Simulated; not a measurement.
# CrAgSe2: the cost of one run

Computed with an electronic-structure code (DFT PBE, scalar-relativistic, plane waves, PAW, unless a step's input says otherwise).

**1. The system as given**

Symmetry: R3m, No. 160, trigonal system. The conventional cell has a = 3.753 Å, b = 3.753 Å, c = 21.096 Å, α = 90.00°, β = 90.00°, γ = 120.00°. Cr (site symmetry 3m) has 6 Se at 2.53 to 2.58 Å as nearest neighbours. Ag (site symmetry 3m) is surrounded by 4 Se at 2.55 to 2.80 Å. Se (site symmetry 3m) is surrounded by 3 Cr at 2.53 Å and 1 Ag at 2.55 Å. Se (site symmetry 3m) is surrounded by 3 Cr at 2.58 Å and 3 Ag at 2.80 Å.

As a file:

```xyz
4
Lattice="1.8764 1.0833 7.0319 -1.8764 1.0833 7.0319 0.0000 -2.1666 7.0319" Properties=species:S:1:pos:R:3 pbc="T T T"
Cr    0.0000    0.0000   -0.0964
Ag    0.0000    0.0000    3.0799
Se    0.0000    0.0000    5.6300
Se    0.0000    0.0000   15.3723
```

This cell comes from an earlier session at PBE: 21.440 Å³/atom at 0.00 GPa, on a 10×10×10 mesh.

**2. Ferromagnetic, larger cell**

Input file input.yaml:

```yaml
crystal:
  lattice:
    - [0.0, 2.166625883, 14.0637857837]
    - [-1.8763530552, -1.0833129415, 14.0637857837]
    - [1.8763530552, -1.0833129415, 14.0637857837]
  atoms:
    - { symbol: Cr, position: [-0.0022855273, -0.0022855273, -0.0022855273], spin: 3.0 }
    - { symbol: Ag, position: [0.0729992329, 0.0729992329, 0.0729992329] }
    - { symbol: Se, position: [0.1334400338, 0.1334400338, 0.1334400338] }
    - { symbol: Se, position: [0.3643462607, 0.3643462607, 0.3643462607] }
    - { symbol: Cr, position: [0.4977144727, 0.4977144727, 0.4977144727], spin: 3.0 }
    - { symbol: Ag, position: [0.5729992329, 0.5729992329, 0.5729992329] }
    - { symbol: Se, position: [0.6334400338, 0.6334400338, 0.6334400338] }
    - { symbol: Se, position: [0.8643462607, 0.8643462607, 0.8643462607] }
basis:
  ecutwfc: 420
  ecutrho_ratio: 4
kpoints:
  mp_grid: { grid: [8, 8, 8] }
hamiltonian:
  xc: pbe
scf:
  occupations: { method: gaussian, width: 0.05 }
  lower_state_search: "off"
output:
  forces: true
  stress: true
  eigenvalues: true
  populations: true
magnetization:
  spin_polarized: true
```

Started as:

```bash
$ dft run input.yaml --threads 8 --pin off --max-ram 22528MiB --backend cpu --events-out ev --progress --plain --runs-dir out
```

**Question.** How long does this run take on 8 threads of Intel Xeon at 2.70GHz, shared host, and how much memory does it need?

About 43 s, with a peak of 1.7 GiB.
